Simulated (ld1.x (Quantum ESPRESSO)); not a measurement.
# An RRKJ potential for tungsten, from input to tests

Do these settings give a usable potential? It is generated, then checked for transferability, scattering, ghosts and hardness.

Method: ld1.x (Quantum ESPRESSO) 7.5, BLYP, scalar-relativistic.

## 1. The atom and the settings

Typed settings, in words:

| Property | Result |
| --- | --- |
| element | tungsten (W, Z = 74) |
| type | norm-conserving RRKJ (Kleinman–Bylander form) |
| frozen core | [Kr] 4d10 |
| valence charge | 28 |
| reference configuration | 4f13.5 5s2 5p6 5d4.5 6s2 6p0 |
| partial waves | 5p (bound): rc 1.60 bohr; 5d (bound): rc 2.35 bohr; 4f (bound): rc 0.50 bohr; 5s (bound): rc 1.65 bohr |
| occupied shells without a wave | 6s |
| local potential | the s channel |
| core correction | not asked for |

The nodes and maxima of the atom's own shells, from an earlier all-electron run, set the scale for the radii.

All-electron outer shells of the reference configuration (BLYP, scalar-relativistic, ld1.x):

| shell | level (eV) | outermost node (bohr) | outermost maximum (bohr) |
| --- | --- | --- | --- |
| 4p | -428.40 | 0.24 | 0.44 |
| 4d | -243.01 | 0.22 | 0.45 |
| 5s | -80.93 | 0.53 | 0.96 |
| 5p | -44.51 | 0.57 | 1.09 |
| 4f | -37.40 | – | 0.43 |
| 6s | -5.66 | 1.27 | 2.61 |
| 5d | -4.84 | 0.63 | 1.47 |
| 6p | -1.28 | 1.52 | 3.79 |

## 2. The generation run

W.in reads:

```
 &input
   title='W', zed=74., rel=1, dft='BLYP', iswitch=3,
   config='[Xe] 4f13.5 5d4.5 6s2 6p0',
   nld=4, rlderiv=2.55, eminld=-8.0, emaxld=5.0, deld=0.04
 /
 &inputp
   pseudotype=2, tm=.false., lloc=0,
   nlcc=.false.,
   file_pseudopw='W.UPF', file_wfcaegen='ae.wfc', file_wfcncgen='nc.wfc', file_beta='beta', file_chi='chi'
 /
4
5P  2  1   6.00   0.00  1.60  1.60  0.0
5D  3  2   4.50   0.00  2.35  2.35  0.0
4F  4  3  13.50   0.00  0.50  0.50  0.0
5S  1  0   2.00   0.00  1.65  1.65  0.0
 &test
   configts(1)='4f13.5 5s2 5p6 5d4.5 6s2 6p0'
 /
```

Launch:

```
ld1.x < W.in > W.out
```

Output in W.out (without the banner and most projector matrices):

```text
     Program LD1 v.7.5
     --------------------------- All-electron run ----------------------------

     W
     scalar relativistic calculation

     atomic number is 74.00
     dft =BLYP   lsd =0 sic =0 latt =0  beta=0.20 tr2=1.0E-14
     Exchange-correlation= BLYP
                           (   1   3   1   3   0   0   0)
     mesh =1273 r(mesh) =  99.08072 a.u. xmin = -7.00 dx = 0.01250
     1 Ry =  13.60569312 eV, c = 137.03599908

     n l     nl                  e(Ry)          e(Ha)          e(eV)
     1 0     1S 1( 2.00)     -5108.8925     -2554.4462    -69510.0235
     2 0     2S 1( 2.00)      -882.0882      -441.0441    -12001.4217
     2 1     2P 1( 6.00)      -771.4216      -385.7108    -10495.7256
     3 0     3S 1( 2.00)      -203.4622      -101.7311     -2768.2447
     3 1     3P 1( 6.00)      -170.6988       -85.3494     -2322.4758
     4 0     4S 1( 2.00)       -42.2438       -21.1219      -574.7563
     4 1     4P 1( 6.00)       -31.4868       -15.7434      -428.3991
     3 2     3D 1(10.00)      -133.0278       -66.5139     -1809.9356
     5 0     5S 1( 2.00)        -5.9480        -2.9740       -80.9272
     5 1     5P 1( 6.00)        -3.2711        -1.6355       -44.5051
     4 2     4D 1(10.00)       -17.8609        -8.9305      -243.0105
     4 3     4F 1(13.50)        -2.7491        -1.3746       -37.4037
     5 2     5D 1( 4.50)        -0.3557        -0.1778        -4.8389
     6 0     6S 1( 2.00)        -0.4163        -0.2081        -5.6636
     6 1     6P 1( 0.00)        -0.0944        -0.0472        -1.2841

     final scf error:  3.6E-15 reached in  33 iterations

     Etot =  -32285.811470 Ry,  -16142.905735 Ha, -439270.843090 eV

     Ekin =   35583.199875 Ry,   17791.599938 Ha,  484134.097839 eV
     Encl =  -79810.550773 Ry,  -39905.275386 Ha,-1085877.861792 eV
     Eh   =   12588.201200 Ry,    6294.100600 Ha,  171271.202500 eV
     Exc  =    -646.661773 Ry,    -323.330886 Ha,   -8798.281637 eV

     normalization and overlap integrals

     s(1S/1S) =  1.000000  <r> =   0.0183  <r2> =    0.0005  r(max) =   0.0115
     s(2S/2S) =  1.000000  <r> =   0.0776  <r2> =    0.0071  r(max) =   0.0653
     s(2P/2P) =  1.000000  <r> =   0.0694  <r2> =    0.0059  r(max) =   0.0541
     s(3S/3S) =  1.000000  <r> =   0.2011  <r2> =    0.0462  r(max) =   0.1842
     s(3P/3P) =  1.000000  <r> =   0.2013  <r2> =    0.0470  r(max) =   0.1842
     s(4S/4S) =  1.000000  <r> =   0.4491  <r2> =    0.2277  r(max) =   0.4204
     s(4P/4P) =  1.000000  <r> =   0.4774  <r2> =    0.2593  r(max) =   0.4419
     s(3D/3D) =  1.000000  <r> =   0.1824  <r2> =    0.0390  r(max) =   0.1490
     s(5S/5S) =  1.000000  <r> =   1.0591  <r2> =    1.2605  r(max) =   0.9593
     s(5P/5P) =  1.000000  <r> =   1.2367  <r2> =    1.7351  r(max) =   1.0870
     s(4D/4D) =  1.000000  <r> =   0.5101  <r2> =    0.3015  r(max) =   0.4531
     s(4F/4F) =  1.000000  <r> =   0.5989  <r2> =    0.4481  r(max) =   0.4257
     s(5D/5D) =  1.000000  <r> =   2.0076  <r2> =    4.9286  r(max) =   1.4673
     s(6S/6S) =  1.000000  <r> =   3.1528  <r2> =   11.3885  r(max) =   2.6076
     s(6P/6P) =  1.000000  <r> =   4.9170  <r2> =   28.6631  r(max) =   3.7941

     ------------------------ End of All-electron run ------------------------

     --------------------- Generating NC pseudopotential ---------------------

      Generating local pot.: lloc=0, matching radius rcloc =   1.6500

      Wfc   5P  rcut= 1.601  Estimated cut-off energy=       70.67 Ry
      This function has    0 nodes for 0 < r <    1.601

      Wfc   5D  rcut= 2.330  Estimated cut-off energy=       43.17 Ry
      This function has    0 nodes for 0 < r <    2.330

      Wfc   4F  rcut= 0.495  Estimated cut-off energy=     1195.64 Ry
      This function has    0 nodes for 0 < r <    0.495

     ------------------- End of pseudopotential generation -------------------

     [... the all-electron block is printed once more ...]


     Computing logarithmic derivative in   2.55922
     Message from routine compute phi:
     negative determinant

      ld=  -0.984337 f2ae -2.459450 faenor  0.644731

       Warning: n=4, l=3 expected 0 nodes, found 1
       Setting wfc to zero for this iteration
       (This warning will only be printed once per wavefunction)

       Warning: n=2, l=0 expected 1 nodes, found 2
       Setting wfc to zero for this iteration
       (This warning will only be printed once per wavefunction)

     Message from routine run_pseudo:
     Warning: convergence not achieved
     Computing logarithmic derivative in   2.55922
     Computing the partial wave expansion
       no projector for channel:   0
     R is outside the sphere for l=    1 j= 0.00
     R is outside the sphere for l=    2 j= 0.00
     R is outside the sphere for l=    3 j= 0.00

     ---------------------- Testing the pseudopotential ----------------------

     W
     scalar relativistic calculation

     atomic number is 74.00   valence charge is 28.00
     dft =BLYP   lsd =0 sic =0 latt =0  beta=0.20 tr2=1.0E-14
     mesh =1273 r(mesh) =  99.08072 xmin = -7.00 dx = 0.01250

     n l     nl             e AE (Ry)        e PS (Ry)    De AE-PS (Ry)
     4 3     4F   1(13.50)       -2.74912       -2.74912        0.00000
     1 0     5S   1( 2.00)       -5.94804       -5.94804       -0.00000
     2 1     5P   1( 6.00)       -3.27106       -3.27107        0.00000
     3 2     5D   1( 4.50)       -0.35565       -0.35565        0.00000
     2 0     6S   1( 2.00)       -0.41626       -0.53498        0.11872  !
     3 1     6P   1( 0.00)       -0.09438       -0.09649        0.00212

     eps = 5.9E-11  iter =201

     Etot =  -32285.811470 Ry,  -16142.905735 Ha, -439270.843090 eV
     Etotps =  -746.406938 Ry,    -373.203469 Ha,  -10155.383743 eV

     Ekin =     990.605489 Ry,     495.302744 Ha,   13477.874288 eV
     Encl =   -1487.617500 Ry,    -743.808750 Ha,  -20240.067194 eV
     Ehrt =     692.427260 Ry,     346.213630 Ha,    9420.952803 eV
     Ecxc =     -57.654526 Ry,     -28.827263 Ha,    -784.429782 eV
     Epseu=    -884.167660 Ry,    -442.083830 Ha,  -12029.713858 eV

     ---------------------- End of pseudopotential test ----------------------
```

Wall time 5.3 s (1 thread, shared host). This counts the later configuration tests of the new file too.

Partial waves on a coarse radial grid (AE all-electron, PS pseudo):

```tsv
r (bohr)	5p AE	5p PS	5d AE	5d PS
0.118	0.3013	0.0201	0.2231	0.0020
0.235	-0.0357	0.0809	-0.0798	0.0154
0.353	-0.5343	0.1846	-0.3261	0.0493
0.470	-0.3795	0.3269	-0.2809	0.1078
0.588	0.0726	0.4995	-0.0819	0.1913
0.705	0.5073	0.6797	0.1467	0.2926
0.822	0.8153	0.8430	0.3495	0.4032
0.940	0.9871	0.9648	0.5094	0.5131
1.058	1.0471	1.0259	0.6232	0.6109
1.175	1.0299	1.0227	0.6965	0.6878
1.292	0.9656	0.9668	0.7383	0.7402
1.410	0.8754	0.8772	0.7560	0.7678
1.528	0.7751	0.7753	0.7557	0.7725
1.645	0.6754	0.6754	0.7429	0.7596
1.763	0.5802	0.5802	0.7213	0.7343
1.880	0.4942	0.4942	0.6942	0.7024
1.998	0.4171	0.4171	0.6634	0.6672
2.115	0.3503	0.3503	0.6308	0.6320
2.232	0.2928	0.2928	0.5975	0.5976
2.350	0.2434	0.2434	0.5639	0.5639
2.468	0.2016	0.2016	0.5308	0.5308
2.585	0.1668	0.1668	0.4989	0.4989
2.702	0.1377	0.1377	0.4681	0.4681
2.820	0.1132	0.1132	0.4385	0.4385
2.938	0.0930	0.0930	0.4102	0.4102
3.055	0.0763	0.0763	0.3837	0.3837
```

[end of part 1 of 2]
